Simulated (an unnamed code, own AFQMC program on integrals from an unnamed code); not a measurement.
# The arsenic atom (quartet): AFQMC on the coupled-cluster ladder, 6-31G, part 2 of 2

unnamed code, Gaussian basis, and an in-house AFQMC program on its integrals; all values are calculated; 6-31G, frozen cores.

**14. Phaseless AFQMC, CISD trial on UHF**

It reads the integrals that the CCSD(T) run on this determinant wrote.

Launch:

```sh
$ afqmc ham --method phaseless --trial cisd --walkers 4000 --populations 20 --least-time 60 --time-step 0.005 --steps-per-block 50 --equilibration-blocks 28 --max-blocks 4000 --target-error 8e-05 --factor-cut 1e-05 --start spin_pure --seed 2843 --release-times 0.24,0.5,1,1.5 --release-step 0.02 --release-every 3 --taylor-order 6
```

The log of the run:

```text
orbitals 15  electrons 4 1  factors 89 of 195
reference energy -2233.85950729 Eh
CCSD correlation -0.01908912 Eh in 7 cycles, weight of the determinant in the CISD state 0.9884
energy of the start -2233.878595 Eh
 block  time / (1/Eh)  mean weight  energy / Eh
     1     0.250  1.0000  -2233.878605
     2     0.500  1.0000  -2233.878634
     3     0.750  0.9999  -2233.878663
     4     1.000  1.0000  -2233.878683
     5     1.250  1.0000  -2233.878703
     6     1.500  1.0000  -2233.878710
     7     1.750  1.0001  -2233.878730
     8     2.000  1.0000  -2233.878744
     9     2.250  1.0000  -2233.878754
    10     2.500  1.0000  -2233.878753
    11     2.750  1.0000  -2233.878762
    12     3.000  1.0000  -2233.878757
    13     3.250  1.0000  -2233.878757
    14     3.500  1.0000  -2233.878770
    15     3.750  1.0001  -2233.878756
    16     4.000  1.0000  -2233.878757
    17     4.250  0.9999  -2233.878771
    18     4.500  1.0000  -2233.878767
    19     4.750  0.9999  -2233.878784
    20     5.000  1.0000  -2233.878805
    21     5.250  1.0001  -2233.878796
    22     5.500  1.0000  -2233.878771
    23     5.750  1.0000  -2233.878767
    24     6.000  1.0000  -2233.878765
    25     6.250  0.9999  -2233.878782
    26     6.500  1.0000  -2233.878775
    27     6.750  1.0000  -2233.878772
    28     7.000  1.0000  -2233.878781
    29     7.250  1.0000  -2233.878777
    30     7.500  1.0000  -2233.878762
    31     7.750  0.9999  -2233.878763
    32     8.000  1.0001  -2233.878776
    33     8.250  1.0001  -2233.878763
    34     8.500  0.9999  -2233.878773
    35     8.750  1.0001  -2233.878747
    36     9.000  1.0000  -2233.878758
    37     9.250  1.0001  -2233.878759
    38     9.500  1.0002  -2233.878767
    39     9.750  1.0000  -2233.878761
    40    10.000  1.0000  -2233.878766
    41    10.250  1.0001  -2233.878764
    42    10.500  1.0000  -2233.878749
    43    10.750  0.9999  -2233.878756
    44    11.000  1.0001  -2233.878777
    45    11.250  0.9999  -2233.878762
    46    11.500  1.0000  -2233.878762
    47    11.750  1.0000  -2233.878764
    48    12.000  1.0000  -2233.878753
    49    12.250  1.0000  -2233.878775
    50    12.500  1.0000  -2233.878765
    51    12.750  1.0000  -2233.878759
    52    13.000  1.0001  -2233.878756
    53    13.250  1.0000  -2233.878761
    54    13.500  1.0001  -2233.878745
    55    13.750  1.0001  -2233.878748
    56    14.000  1.0001  -2233.878749
    57    14.250  0.9999  -2233.878752
    58    14.500  0.9999  -2233.878743
    59    14.750  1.0000  -2233.878748
    60    15.000  1.0000  -2233.878750
    61    15.250  0.9999  -2233.878750
    62    15.500  0.9999  -2233.878759
    63    15.750  1.0000  -2233.878763
    64    16.000  0.9999  -2233.878775
    65    16.250  1.0000  -2233.878769
    66    16.500  0.9999  -2233.878755
    67    16.750  1.0001  -2233.878765
    68    17.000  1.0001  -2233.878751
    69    17.250  1.0000  -2233.878757
    70    17.500  1.0001  -2233.878764
    71    17.750  1.0000  -2233.878764
    72    18.000  1.0000  -2233.878757
    73    18.250  1.0000  -2233.878754
    74    18.500  1.0001  -2233.878748
    75    18.750  0.9999  -2233.878752
    76    19.000  1.0000  -2233.878769
    77    19.250  1.0000  -2233.878760
    78    19.500  0.9999  -2233.878771
error from the spread of 20 populations
released: time / (1/Eh)  energy / Eh  error  mean overlap
  0.24  -2233.878766  0.000004  0.9991
  0.50  -2233.878769  0.000004  0.9992
  1.00  -2233.878771  0.000003  1.0006
  1.50  -2233.878771  0.000002  0.9994
energy -2233.878760 +/- 0.000005 Eh
```

Energy -60786.9378 ± 0.0001 eV. Caveats: constraint bias not in the error.

**15. Phaseless AFQMC, single-determinant trial on UHF**

It reads the integrals that the CCSD(T) run on this determinant wrote.

Launch:

```sh
$ afqmc ham --method phaseless --trial hf --walkers 4000 --populations 20 --least-time 40 --time-step 0.005 --steps-per-block 20 --equilibration-blocks 112 --max-blocks 4000 --target-error 0.00042 --factor-cut 1e-05 --start spin_pure --seed 6182 --taylor-order 6
```

The log of the run:

```text
orbitals 15  electrons 4 1  factors 89 of 195
reference energy -2233.85950729 Eh
CCSD correlation -0.01908912 Eh in 7 cycles, weight of the determinant in the CISD state 0.9884
energy of the start -2233.859510 Eh
 block  time / (1/Eh)  mean weight  energy / Eh
     1     0.100  1.0001  -2233.863489
     2     0.200  1.0001  -2233.866218
     3     0.300  1.0002  -2233.868456
     4     0.400  1.0001  -2233.870024
     5     0.500  1.0001  -2233.871281
     6     0.600  1.0002  -2233.872280
     7     0.700  1.0000  -2233.872995
     8     0.800  1.0000  -2233.873763
     9     0.900  1.0001  -2233.874326
    10     1.000  1.0001  -2233.874827
    13     1.300  1.0000  -2233.876281
    17     1.700  1.0000  -2233.877870
    21     2.100  1.0000  -2233.878487
    25     2.500  1.0000  -2233.878552
    29     2.900  1.0000  -2233.878335
    33     3.300  1.0001  -2233.878434
    37     3.700  1.0000  -2233.878470
    41     4.100  1.0000  -2233.878488
    45     4.500  1.0001  -2233.878635
    49     4.900  0.9999  -2233.878673
    53     5.300  1.0001  -2233.878573
    57     5.700  1.0000  -2233.878722
    61     6.100  1.0000  -2233.878668
    65     6.500  0.9999  -2233.878479
    69     6.900  1.0000  -2233.878420
    73     7.300  0.9999  -2233.878701
    77     7.700  1.0001  -2233.878945
    81     8.100  1.0001  -2233.878973
    85     8.500  1.0001  -2233.879020
    89     8.900  1.0000  -2233.878446
    93     9.300  1.0000  -2233.878601
    97     9.700  0.9999  -2233.878782
   101    10.100  1.0000  -2233.878921
   105    10.500  1.0000  -2233.878748
   109    10.900  1.0000  -2233.878598
   113    11.300  1.0000  -2233.878746
   117    11.700  1.0000  -2233.878753
   121    12.100  0.9999  -2233.878760
   125    12.500  1.0000  -2233.878777
   129    12.900  1.0000  -2233.878332
   133    13.300  1.0001  -2233.878761
   137    13.700  1.0000  -2233.878406
   141    14.100  1.0001  -2233.878355
   145    14.500  1.0000  -2233.878246
   149    14.900  1.0000  -2233.878413
   153    15.300  1.0000  -2233.878908
   157    15.700  1.0000  -2233.879346
   161    16.100  1.0001  -2233.879110
   165    16.500  1.0000  -2233.878673
   169    16.900  0.9999  -2233.878651
   173    17.300  1.0000  -2233.878630
   177    17.700  1.0000  -2233.879119
   181    18.100  1.0001  -2233.878471
   185    18.500  0.9999  -2233.878409
   189    18.900  1.0001  -2233.878802
error from the spread of 20 populations
energy -2233.878686 +/- 0.000100 Eh
```

Hardware: 1 × NVIDIA H100 80GB HBM3 with 2 threads of AMD EPYC 7R13 (Zen 3), shared host.

Energy -60786.9357 ± 0.0027 eV. Caveats: constraint bias not in the error.

**16. Free-projection AFQMC, CISD trial on UHF**

It reads the integrals that the CCSD(T) run on this determinant wrote.

Launch:

```sh
$ afqmc ham --method free --trial cisd --walkers 4000 --time-step 0.03 --max-blocks 4000 --target-error 0.00017 --factor-cut 1e-05 --seed 3308 --times 0,0.3,0.6,1.2,1.8,2.4,3.6,4.8,6 --taylor-order 8
```

The log of the run:

```text
orbitals 15  electrons 4 1  factors 89 of 195
reference energy -2233.85950729 Eh
CCSD correlation -0.01908912 Eh in 7 cycles, weight of the determinant in the CISD state 0.9884
repeat  energy at the last time / Eh  error
    10  -2233.878774  0.000003
    20  -2233.878775  0.000002
    30  -2233.878775  0.000002
time / (1/Eh)  energy / Eh  error  mean overlap
  0.00  -2233.878595  0.000000  1.0117
  0.30  -2233.878693  0.000001  1.0117
  0.60  -2233.878730  0.000001  1.0118
  1.20  -2233.878758  0.000001  1.0119
  1.80  -2233.878769  0.000001  1.0117
  2.40  -2233.878772  0.000001  1.0119
  3.60  -2233.878774  0.000002  1.0128
  4.80  -2233.878772  0.000002  1.0132
  6.00  -2233.878774  0.000002  1.0139
energy -2233.878774 +/- 0.000002 Eh
```

Hardware: 1 × NVIDIA H100 80GB HBM3 with 2 threads of AMD EPYC 7R13 (Zen 3), shared host.

Energy -60786.9382 ± 0.0000 eV. Caveats: remainder of the start not in the error.

**17. All levels side by side**

The full CI on restricted orbitals is not used as the yardstick for these unrestricted rows.

On the UHF determinant, counted from CCSDTQ (a yardstick, not exact):

```
                                                              level  energy (eV)  from CCSDTQ (kcal/mol)  statistical error (kcal/mol)
                                                                 HF  -60786.4139                  +12.09                                    
                                                                MP2  -60786.8184                   +2.76                                    
                                                               CCSD  -60786.9333                   +0.11                                    
                                                            CCSD(T)  -60786.9371                   +0.02                                    
                                                           CCSDT(Q)  -60786.9383                    0.00                                    
                                                             CCSDTQ  -60786.9382                    0.00                                    
              Phaseless AFQMC, CISD trial, step 0.005, 4000 walkers  -60786.9378                   +0.01                          0.00
Phaseless AFQMC, single-determinant trial, step 0.005, 4000 walkers  -60786.9357                   +0.06                          0.06
         Free-projection AFQMC, CISD trial, step 0.03, 4000 walkers  -60786.9382                    0.00                          0.00
```

The functionals' totals stand on their own zeros and serve differences with other points: PBE -60820.654 eV; r2SCAN -60829.379 eV; PBE0 -60822.696 eV; B3LYP -60831.039 eV; wB97M-V -60826.758 eV; B2PLYP -60818.510 eV.

**18. Outcome**

This closing draws on all 2 parts.

| quantity | value |
| --- | --- |
| CCSD(T) on UHF from CCSDTQ | +0.02 kcal/mol |
| Phaseless AFQMC, CISD trial on UHF from CCSDTQ | +0.01 ± 0.00 kcal/mol |
| Phaseless AFQMC, single-determinant trial on UHF from CCSDTQ | +0.06 ± 0.06 kcal/mol |
| Free-projection AFQMC, CISD trial on UHF from CCSDTQ | 0.00 ± 0.00 kcal/mol |

In words: On UHF the phaseless walk with the CISD trial lies +0.01 kcal/mol from CCSDTQ, 4 times its error bar. Free projection has no constraint; at the last time it gives 0.00 ± 0.00 kcal/mol, and from a start that isn't spin pure other spins can mix in. Error bars are statistical and leave out the constraint, the time step and what remains of the start.
